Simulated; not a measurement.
# A two-dimensional sheet of InP of the honeycomb type: buckling against lattice constant

How does the energy of a two-dimensional sheet of InP of the honeycomb type (2 atoms in the cell) change over two coordinates at once? A grid of runs gives the map.

Method: DFT PBE, scalar-relativistic, plane waves, PAW.

27 further runs of the same task are left out: 27 set aside as unsound or not needed. Runs told in other sessions of the task aren't counted.

## Step 1: The structure to begin with

Symmetry: P3m1, No. 156, trigonal system. The conventional cell has a = 4.226 Å, b = 4.226 Å, c = 28.000 Å, α = 90.00°, β = 90.00°, γ = 120.00°. Around In (site symmetry 3m) lie 3 P at 2.49 Å. P (site symmetry 3m) is surrounded by 3 In at 2.49 Å.

Coordinates:

```cif
data_structure
_symmetry_space_group_name_H-M 'P3m1'
_symmetry_Int_Tables_number 156
_cell_length_a 4.2257
_cell_length_b 4.2257
_cell_length_c 28.0000
_cell_angle_alpha 90.000
_cell_angle_beta 90.000
_cell_angle_gamma 120.000
_cell_volume 432.99
loop_
_atom_site_label
_atom_site_type_symbol
_atom_site_symmetry_multiplicity
_atom_site_Wyckoff_symbol
_atom_site_fract_x
_atom_site_fract_y
_atom_site_fract_z
_atom_site_occupancy
In1 In 1 b 0.33333 0.66667 0.50889 1
P1 P 1 c 0.66667 0.33333 0.49111 1
```

## Step 2: Probe: one point at the start

Contents of input.yaml:

```yaml
crystal:
  lattice:
    - [4.2256701244, 0.0, 0.0]
    - [-2.1128350622, 3.6595376757, 0.0]
    - [0.0, 0.0, 28.0]
  atoms:
    - { symbol: In, position: [0.3333333333, 0.6666666667, 0.5088928571] }
    - { symbol: P, position: [0.6666666667, 0.3333333333, 0.4911071429] }
  periodic: [true, true, false]
basis:
  ecutwfc: 420
kpoints:
  mp_grid: { grid: [6, 6, 1] }
hamiltonian:
  xc: pbe
  pseudopotentials: { kind: paw, paw: { folder: soft_1 } }
scf:
  occupations: { method: gaussian, width: 0.1 }
output:
  forces: true
  stress: true
  eigenvalues: true
```

Run with:

```bash
dft run input.yaml --threads 1 --pin off --max-ram 3072MiB --backend cpu --events-out ev --progress --plain --runs-dir out
```

The log of the run (excerpt; [...] marks lines left out):

```text
[...]
SCF converged after 9 iterations
Free energy (F): -6353.196606 eV
[...]
E sigma→0 (E₀):  -6353.196606 eV
Fermi energy:    -4.628969 eV
[...]
--- Forces (eV/Å), atoms counted from 1 ---
  atom   1  In     0.00000000    -0.00000000    -0.00724199
  atom   2  P      0.00000000     0.00000000     0.00728922
[...]
--- 2D stress c σ (N/m, compression-positive) ---
       -0.084496       0.000000       0.000000
        0.000000      -0.084496       0.000000
        0.000000       0.000000       0.000000
  P = ½ c Tr σ = -0.0845 N/m
--- Band table (eV; the first three rows and the last of 7) ---
  k-point 0: bands = ["-19.2428", "-19.1176", "-19.1176", "-19.0201", "-19.0201", "-15.1984", "-7.0971", "-5.3585", "-5.3585", "-4.1153", "-1.6165 (-1.6165°)", "-0.2836", "-0.2091"]
[...]
  ° read free of the cell's end (the report's vacuum.weakly_bound_levels)
```

It took 5.8 s on 1 thread of Arm Neoverse V1, shared host; peak memory 0.43 GiB.

The probe gives largest force 0.01 eV/Å, gap on this mesh 1.03 eV. The gap decides the next run's mesh: 9×9×1 points and a smearing of 0.02 eV.

## Step 3: Relaxing cell and atoms

Changes to input.yaml since step 2:

```diff
@@ -12,3 +12,3 @@
 kpoints:
-  mp_grid: { grid: [6, 6, 1] }
+  mp_grid: { grid: [9, 9, 1] }
 hamiltonian:
@@ -17,3 +17,3 @@
 scf:
-  occupations: { method: gaussian, width: 0.1 }
+  occupations: { method: gaussian, width: 0.02 }
 output:
@@ -22 +22,6 @@
   eigenvalues: true
+relax:
+  adjacent_minimum: "off"
+  f_tol: 0.005
+  max_steps: 80
+  cell: { stress_2d_tol: 0.02 }
```

Run with:

```bash
dft run input.yaml --threads 1 --pin off --max-ram 3072MiB --backend cpu --events-out ev --progress --plain --runs-dir out
```

The log of the run (excerpt; [...] marks lines left out):

```text
Warning: RAYON_NUM_THREADS=1 ignored (pool sized by the plan → 1); use --threads N
[...]
Pseudopotentials: kind: paw
Pseudopotential: In, paw, valence charge 13, recommended cutoff 420 eV (normal), <dir>
Pseudopotential: P, paw, valence charge 5, recommended cutoff 420 eV (normal), <dir>
Functional definition: PBE
[...]
Crystal: 2 atoms, lattice volume = 432.992 Å³
Basis set: ecut = 420 eV, 8391 PW (Γ), exchange–correlation on 60×60×384 points (8 copies of the dense FFT grid, shifted against one another)
Bands: 13, of which v1, the nominal top of the filled ones, is band 9 counted from 1 (8 counted from 0)
Symmetry: 6 space group operations
Space group: P3m1 (ITA 156), of the structure as read, at distance tolerance 7.6e-5 Å
k-points: 12 of 81 (time reversal used)
[...]
SCF iter   1: F=—  HF=-6353.861281 eV  |F-HF|=—  |Δ(HF+E_count)|=         —  Δρ=1.50e-2  dr2=2.56e0  ethr=3.10e-3  ⟨swp⟩=12.2  Hψ=1645  notcnv=0
[...]
       -0.000000       0.000423       0.000000
        0.000000       0.000000       0.000000
  P = ½ c Tr σ = 0.0004 N/m
--- Band table (eV; the first three rows and the last of 12) ---
  k-point 0: bands = ["-19.2511", "-19.1266", "-19.1266", "-19.0266", "-19.0266", "-15.2166", "-7.0978", "-5.3694", "-5.3694", "-4.1160", "-1.6060 (-1.6060°)", "-0.2795", "-0.2138"]
[...]
  ° read free of the cell's end (the report's vacuum.weakly_bound_levels)
--- Relaxed structure (3 steps of the walk, 3 accepted, 1 SCFs on fresh bases) ---
  F+E_penalty+E_count = -6353.20538203 eV   max|allowed force component| = 1.350e-4 eV/Å   (the final SCF, on the basis selected at the relaxed cell)
  cell:  # Å, volume = 432.3298 Å³
    - [4.2224375889252155, 0.0, -3.129454818433308e-82]
    - [-2.1112187944626077, 3.656738217903551, -1.1333259362539111e-82]
    - [-2.0736293259307215e-81, -2.0643452907826115e-81, 28.0]
  atoms:
    - { symbol: In, position: [0.33333333333333326, 0.6666666666666665, 0.5087681043091045] }
    - { symbol: P, position: [0.6666666666666666, 0.3333333333333332, 0.4912318956908955] }
```

It took 41 s on 1 thread of Arm Neoverse V1, shared host; peak memory 0.49 GiB.

The steps of the relaxation:

| step | energy from step 1 (eV/cell) | largest force component (eV/Å) | pressure (GPa) | volume (Å³) |
| --- | --- | --- | --- | --- |
| 1 | 0.0000 | 0.0150 | n/a | 432.99 |
| 2 | -0.0001 | 0.0054 | n/a | 432.55 |
| 3 | -0.0001 | 0.0001 | n/a | 432.33 |
| 4 | -0.0001 | 0.0001 | n/a | 432.33 |

Step 1 is the start. Step 4 repeats the geometry before it on a plane-wave basis chosen anew for that cell, so its energy need not be comparable with the rows above.

|  | before | after | change |
| --- | --- | --- | --- |
| a (Å) | 4.226 | 4.222 | -0.1 % |
| b (Å) | 4.226 | 4.222 | -0.1 % |
| shortest distance (Å) | 2.490 | 2.487 | -0.1 % |
| space group (0.01 Å) | P3m1 | P3m1 | same |

The run keeps the 6 symmetry operations of the start, so it could not have lowered the symmetry.

## Step 4: Plan of the scan

Atoms count from 1 in the order of the input.

The lattice constant and the buckling of a sheet are varied, nothing relaxed.

- lattice constant a of the sheet (both vectors scaled alike): 8 values from 3.959 to 4.434 Å
- buckling: height of In1 above P2: 8 values from 0.000 to 1.000 Å

Nothing else is relaxed. Points are written as (first, second).

Of the runs on the grid, 8 are shown in the steps below; the others differ only in the two coordinates.

## Step 5: The run at (3.959 Å, 0.000 Å)

The sheet is isolated along c: the input cuts the Coulomb interaction between periodic copies.

Contents of input.yaml:

```yaml
crystal:
  lattice:
    - [3.959, 0.0, 0.0]
    - [-1.9795, 3.4285945736, 0.0]
    - [0.0, 0.0, 28.0]
  atoms:
    - { symbol: In, position: [0.3333333333, 0.6666666667, 0.5] }
    - { symbol: P, position: [0.6666666667, 0.3333333333, 0.5] }
  periodic: [true, true, false]
basis:
  ecutwfc: 420
kpoints:
  mp_grid: { grid: [9, 9, 1] }
hamiltonian:
  xc: pbe
  pseudopotentials: { kind: paw, paw: { folder: soft_1 } }
scf:
  occupations: { method: gaussian, width: 0.02 }
output:
  forces: true
  stress: true
  eigenvalues: true
```

Run with:

```bash
dft run input.yaml --threads 1 --pin off --max-ram 3072MiB --backend cpu --events-out ev --progress --plain --runs-dir out
```

The log of the run:

```text
Warning: RAYON_NUM_THREADS=1 ignored (pool sized by the plan → 1); use --threads N
Engine: dft, aarch64-unknown-linux-gnu
[... 4 set-up lines as earlier in the session ...]
  parameter kappa = 0.804
  parameter beta = 0.06672455060314922
  exchange = pbe_x(kappa = kappa, mu = beta*pi^2/3)
  correlation = pbe_c(beta = beta)
Crystal: 2 atoms, lattice volume = 380.067 Å³
Basis set: ecut = 420 eV, 7521 PW (Γ), exchange–correlation on 54×54×384 points (8 copies of the dense FFT grid, shifted against one another)
Bands: 13, of which v1, the nominal top of the filled ones, is band 9 counted from 1 (8 counted from 0)
Symmetry: 12 space group operations
Space group: P-6m2 (ITA 187), of the structure as read, at distance tolerance 7.2e-5 Å
k-points: 12 of 81 (time reversal used)
Non-local potential: In, projectors of the file, l = 0: 2, l = 1: 2, l = 2: 2, l = 3: 1
Non-local potential: P, projectors of the file, l = 0: 2, l = 1: 2, l = 2: 1
PAW form: soft (Blöchl's): semilocal exchange-correlation on the pseudo side does not see the compensation charge
PAW one-centre angular grid: In, 590 points (default); XC on 64 Gauss nodes
PAW one-centre angular grid: P, 110 points (default); XC on 64 Gauss nodes
Initial density: superposition of atomic densities (neutral atoms: chi_scale 0, normalization atom)
Initial wavefunctions: pseudopotential atomic-orbital guess
Functional: x = pbe(κ = 0.804, μ = 0.2195149727645171), c = pbe(β = 0.06672455060314922)
SCF iter   1: F=—  HF=-6353.424852 eV  |F-HF|=—  |Δ(HF+E_count)|=         —  Δρ=1.80e-2  dr2=2.48e0  ethr=3.10e-3  ⟨swp⟩=13.7  Hψ=1859  notcnv=0
preconditioner: auto → none  [insulator: Δε(μ)=2.471 eV  Ē_g=14.547 eV  σ=0.020 eV  W_gap=1.00  n_scr=14 (ndim 8)  ℏωp=8.1 eV  f_vac=0.797  D(μ)=0.00/eV (n_scr^D=0)  ε∞_Penn≈1.3]
SCF iter   2: F=—  HF=-6352.671054 eV  |F-HF|=—  |Δ(HF+E_count)|=   7.54e-1  Δρ=7.34e-3  dr2=1.73e-1  ethr=3.10e-3  ⟨swp⟩=4.1  Hψ=523  notcnv=0
SCF iter   3: F=—  HF=-6352.633210 eV  |F-HF|=—  |Δ(HF+E_count)|=   3.78e-2  Δρ=3.09e-3  dr2=2.35e-2  ethr=9.59e-4  ⟨swp⟩=3.9  Hψ=403  notcnv=0
SCF iter   4: F=—  HF=-6352.634442 eV  |F-HF|=—  |Δ(HF+E_count)|=   1.23e-3  Δρ=8.96e-4  dr2=2.04e-3  ethr=1.30e-4  ⟨swp⟩=3.7  Hψ=347  notcnv=0
SCF iter   5: F=—  HF=-6352.633986 eV  |F-HF|=—  |Δ(HF+E_count)|=   4.55e-4  Δρ=1.28e-4  dr2=3.92e-5  ethr=1.13e-5  ⟨swp⟩=3.6  Hψ=398  notcnv=0  defer=1
SCF iter   6: F=—  HF=-6352.634010 eV  |F-HF|=—  |Δ(HF+E_count)|=   2.41e-5  Δρ=1.99e-5  dr2=2.96e-6  ethr=2.18e-7  ⟨swp⟩=3.3  Hψ=334  notcnv=0
SCF iter   7: F=—  HF=-6352.634010 eV  |F-HF|=—  |Δ(HF+E_count)|=   4.30e-7  Δρ=4.71e-6  dr2=1.05e-7  ethr=1.64e-8  ⟨swp⟩=2.9  Hψ=299  notcnv=0
SCF iter   8: F=-6352.634010 eV  HF=-6352.634010 eV  |F-HF|=1.70e-9  |Δ(HF+E_count)|=   1.02e-7  Δρ=6.59e-7  dr2=1.44e-9  ethr=5.56e-10  ⟨swp⟩=12.6  Hψ=1207  notcnv=0
SCF 1 converged in 8 iterations: F = -6352.634010 eV  dr2 = 1.44e-9
SCF converged after 8 iterations
Free energy (F): -6352.634010 eV
Harris-Foulkes:  -6352.634010 eV  (|F-HF|=1.70e-9)
Internal energy: -6352.634010 eV  (E = F + TS)
E sigma→0 (E₀):  -6352.634010 eV
Fermi energy:    -4.082340 eV
--- Per-component energies (eV) ---
  E_band       = -268.450166
  E_kinetic    = 292.475309
  E_local      = -14971.578835  (includes V_loc(G=0)·N_el)
  E_nonlocal   = 360.104178
  E_hartree    = 7244.194583
  E_xc         = -217.345655
  E_vxc        = -152.240664  (∫ρ·V_xc dr)
  E_paw        = -4767.978111  (= ΣΔE_a)
  E_vpaw       = -285.598848  (= ΣTr[D̂ρ^β])
  E_aug_tail   = 0.000140  (compensation charges beyond the density's cutoff)
  E_ewald      = 5707.494380
  E_smearing   = -0.000000  (= −TS)
  E_closure    = 0.000000  (closes the sum)
  Σ components = -6352.634010   (vs F -6352.634010, Δ=0.00e0)
--- Forces (eV/Å), atoms counted from 1 ---
  atom   1  In    -0.00000000     0.00000000    -0.00000000
  atom   2  P      0.00000000    -0.00000000    -0.00000000
  max |Σ_I F_I| component: 7.40e-17 eV/Å
--- 2D stress c σ (N/m, compression-positive) ---
        9.322950       0.000000       0.000000
        0.000000       9.322950       0.000000
        0.000000       0.000000       0.000000
  P = ½ c Tr σ = 9.3229 N/m
--- Band table (eV; the first three rows and the last of 12) ---
  k-point 0: bands = ["-19.6561", "-19.4907", "-19.4907", "-19.1414", "-19.1414", "-15.9037", "-7.3160", "-5.2225", "-5.2225", "-3.1017", "-0.8659 (-0.8660°)", "-0.3925", "0.0878"]
  k-point 1: bands = ["-19.6584", "-19.4718", "-19.4708", "-19.1487", "-19.1429", "-15.7891", "-7.1695", "-6.3530", "-5.5277", "-2.3234", "-0.6929 (-0.6930°)", "-0.2981", "0.0700"]
  k-point 2: bands = ["-19.6741", "-19.4232", "-19.4123", "-19.1669", "-19.1467", "-15.4459", "-8.1114", "-6.7492", "-6.1544", "-1.9235", "-0.4421 (-0.4421°)", "-0.3893", "0.6799"]
  k-point 11: bands = ["-19.6612", "-19.3430", "-19.3086", "-19.1930", "-19.1726", "-13.9019", "-10.8913", "-8.8854", "-5.0631", "-2.4585", "0.7123", "0.8008", "2.4829"]
  ° read free of the cell's end (the report's vacuum.weakly_bound_levels)
```

It took 7.1 s on 1 thread of Arm Neoverse V1, shared host; peak memory 0.43 GiB.

Read from this run: gap on the mesh 1.96 eV; ionisation potential 5.06 eV; electron affinity 3.10 eV.

## Step 6: Point (4.094 Å, 0.286 Å)

Contents of input.yaml:

```yaml
crystal:
  lattice:
    - [4.094, 0.0, 0.0]
    - [-2.047, 3.5455080031, 0.0]
    - [0.0, 0.0, 28.0]
  atoms:
    - { symbol: In, position: [0.3333333333, 0.6666666667, 0.5051071429] }
    - { symbol: P, position: [0.6666666667, 0.3333333333, 0.4948928571] }
  periodic: [true, true, false]
basis:
  ecutwfc: 420
kpoints:
  mp_grid: { grid: [9, 9, 1] }
hamiltonian:
  xc: pbe
  pseudopotentials: { kind: paw, paw: { folder: soft_1 } }
scf:
  occupations: { method: gaussian, width: 0.02 }
output:
  forces: true
  stress: true
  eigenvalues: true
```

Run with:

```bash
dft run input.yaml --threads 1 --pin off --max-ram 3072MiB --backend cpu --events-out ev --progress --plain --runs-dir out
```

The log of the run (excerpt; [...] marks lines left out):

```text
Warning: RAYON_NUM_THREADS=1 ignored (pool sized by the plan → 1); use --threads N
[...]
[... 4 set-up lines as earlier in the session ...]
[...]
Crystal: 2 atoms, lattice volume = 406.429 Å³
Basis set: ecut = 420 eV, 7893 PW (Γ), exchange–correlation on 60×60×384 points (8 copies of the dense FFT grid, shifted against one another)
Bands: 13, of which v1, the nominal top of the filled ones, is band 9 counted from 1 (8 counted from 0)
[... 1 set-up line as earlier in the session ...]
Space group: P3m1 (ITA 156), of the structure as read, at distance tolerance 7.4e-5 Å
k-points: 12 of 81 (time reversal used)
[...]
SCF iter   1: F=—  HF=-6353.790612 eV  |F-HF|=—  |Δ(HF+E_count)|=         —  Δρ=1.65e-2  dr2=2.49e0  ethr=3.10e-3  ⟨swp⟩=13.6  Hψ=1775  notcnv=0
[...]
SCF iter   8: F=-6353.070710 eV  HF=-6353.070710 eV  |F-HF|=1.87e-8  |Δ(HF+E_count)|=   8.82e-7  Δρ=2.69e-6  dr2=4.20e-8  ethr=5.56e-10  ⟨swp⟩=13.8  Hψ=1254  notcnv=0
[...]
SCF converged after 8 iterations
Free energy (F): -6353.070710 eV
[...]
E sigma→0 (E₀):  -6353.070710 eV
Fermi energy:    -4.437805 eV
[...]
--- Forces (eV/Å), atoms counted from 1 ---
  atom   1  In     0.00000000     0.00000000     0.30430567
  atom   2  P     -0.00000000    -0.00000000    -0.30438048
[...]
--- 2D stress c σ (N/m, compression-positive) ---
        3.659742      -0.000000       0.000000
       -0.000000       3.659742       0.000000
        0.000000       0.000000       0.000000
  P = ½ c Tr σ = 3.6597 N/m
--- Band table (eV; the first three rows and the last of 12) ---
  k-point 0: bands = ["-19.4592", "-19.3206", "-19.3206", "-19.1202", "-19.1202", "-15.6030", "-7.1241", "-5.3852", "-5.3852", "-3.7615", "-1.2147 (-1.2147°)", "-0.2061", "-0.1223"]
[...]
  ° read free of the cell's end (the report's vacuum.weakly_bound_levels)
```

Run time: 8.1 s. Hardware: 1 thread of Arm Neoverse V1, shared host; peak memory 0.45 GiB.

From the log: gap on the mesh 1.35 eV; ionisation potential 4.79 eV (top face), 5.44 eV (bottom face); electron affinity 3.44 eV (top face), 4.08 eV (bottom face).

## Step 7: Grid point (4.366 Å, 0.000 Å)

Contents of input.yaml:

```yaml
crystal:
  lattice:
    - [4.366, 0.0, 0.0]
    - [-2.183, 3.7810669129, 0.0]
    - [0.0, 0.0, 28.0]
  atoms:
    - { symbol: In, position: [0.3333333333, 0.6666666667, 0.5] }
    - { symbol: P, position: [0.6666666667, 0.3333333333, 0.5] }
  periodic: [true, true, false]
basis:
  ecutwfc: 420
kpoints:
  mp_grid: { grid: [9, 9, 1] }
hamiltonian:
  xc: pbe
  pseudopotentials: { kind: paw, paw: { folder: soft_1 } }
scf:
  occupations: { method: gaussian, width: 0.02 }
output:
  forces: true
  stress: true
  eigenvalues: true
```

Run with:

```bash
dft run input.yaml --threads 1 --pin off --max-ram 3072MiB --backend cpu --events-out ev --progress --plain --runs-dir out
```

The log of the run (excerpt; [...] marks lines left out):

```text
[...]
SCF converged after 8 iterations
Free energy (F): -6353.116109 eV
[...]
E sigma→0 (E₀):  -6353.115970 eV
Entropy (-TS):   -0.000279 eV (-0.139 meV/atom)
Fermi energy:    -5.093636 eV
[...]
--- Forces (eV/Å), atoms counted from 1 ---
  atom   1  In     0.00000000    -0.00000000     0.00000000
  atom   2  P      0.00000000     0.00000000     0.00000000
[...]
--- 2D stress c σ (N/m, compression-positive) ---
       -1.553750       0.000000       0.000000
        0.000000      -1.553750       0.000000
        0.000000       0.000000       0.000000
  P = ½ c Tr σ = -1.5538 N/m
--- Band table (eV; the first three rows and the last of 12) ---
  k-point 0: bands = ["-19.5315", "-19.4033", "-19.4033", "-19.3252", "-19.3252", "-15.1835", "-6.6313", "-5.8156", "-5.8156", "-5.2368", "-0.8746", "-0.6937", "-0.6937"]
[...]
  ° read free of the cell's end (the report's vacuum.weakly_bound_levels)
```

Run time: 9.8 s. Hardware: 1 thread of Arm Neoverse V1, shared host; peak memory 0.47 GiB.

From the log: work function 5.09 eV.

[end of part 1 of 2]
